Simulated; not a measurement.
Working through an active-space calculation of BrGeHS, SMILES [SH][Ge][Br]

Computed with the DFT code, driven from Python.

At the Python prompt:
```pycon
>>> import warnings
>>> import dft as az
>>> GEOMETRY = """
... S    -0.24430    1.05070   -0.98920
... Ge   -0.92960   -0.81010   -0.04740
... Br    0.90550   -1.89030    0.81560
... H     0.32390    1.58950    0.20070
... """
>>> warnings.simplefilter("ignore", az.DeckWarning)
>>> brgehs = az.Crystal.molecule()
>>> for line in GEOMETRY.strip().splitlines():
...     symbol, *xyz = line.split()
...     brgehs = brgehs.atom(symbol, [float(v) for v in xyz])
...
>>> job = (
...     brgehs.calculation()
...     .basis(gaussian="def2-SVP")
...     .correlation(active_electrons=6, active_orbitals=7)
... )
>>> for method in [None, "sc_nevpt2"]:
...     summary = (job if method is None else job.correlation(method)).run(threads=1, backend="cpu").report
...     space = summary["configurations"]
...     state = space["states"][0]
...     print(method or "casscf", f"total {summary['free_energy_ev'] / 27.211386246:.6f} Ha, active-space state {state['energy']['hartree']:.6f} Ha, mean field {summary['reference_energy_ev'] / 27.211386246:.6f} Ha")
...     print("  determinants", state["n_determinants"], " natural occupations", [round(n, 3) for n in space["natural_occupations"]])
...
casscf total -5045.296681 Ha, active-space state -5045.296681 Ha, mean field -5045.242695 Ha
  determinants 1225  natural occupations [1.985, 1.969, 1.923, 0.058, 0.031, 0.024, 0.01]
Warning: the results are in doubt because another end's mean lies 0.035 eV lower, and its corrected mean 0.029 eV higher
RunWarning: the results are in doubt because another end's mean lies 0.035 eV lower, and its corrected mean 0.029 eV higher
sc_nevpt2 total -5045.808467 Ha, active-space state -5045.295254 Ha, mean field -5045.242695 Ha
  determinants 1225  natural occupations [1.985, 1.976, 1.923, 0.06, 0.027, 0.017, 0.011]
```

Caveats:
- Total energies depend on the basis set; only differences at equal settings carry meaning.
- Warnings are shown shortened and without file and line.
- The geometry is a force-field or estimated start, not a minimum of this method, and the basis set is short of its limit. The active space starts as a window about the frontier orbitals and is then optimised, not chosen by chemistry.
- A lower CASSCF solution was found and passed over, so the printed active-space state isn't the lowest.
- The script silences the warnings on its input, which a real study should read.
- Hardware and time: 52 s on 1 thread of Arm Neoverse V2, with other jobs on the host, peak memory 0.33 GiB.

(Lines on the test bed's own set-up are left out of the output.)
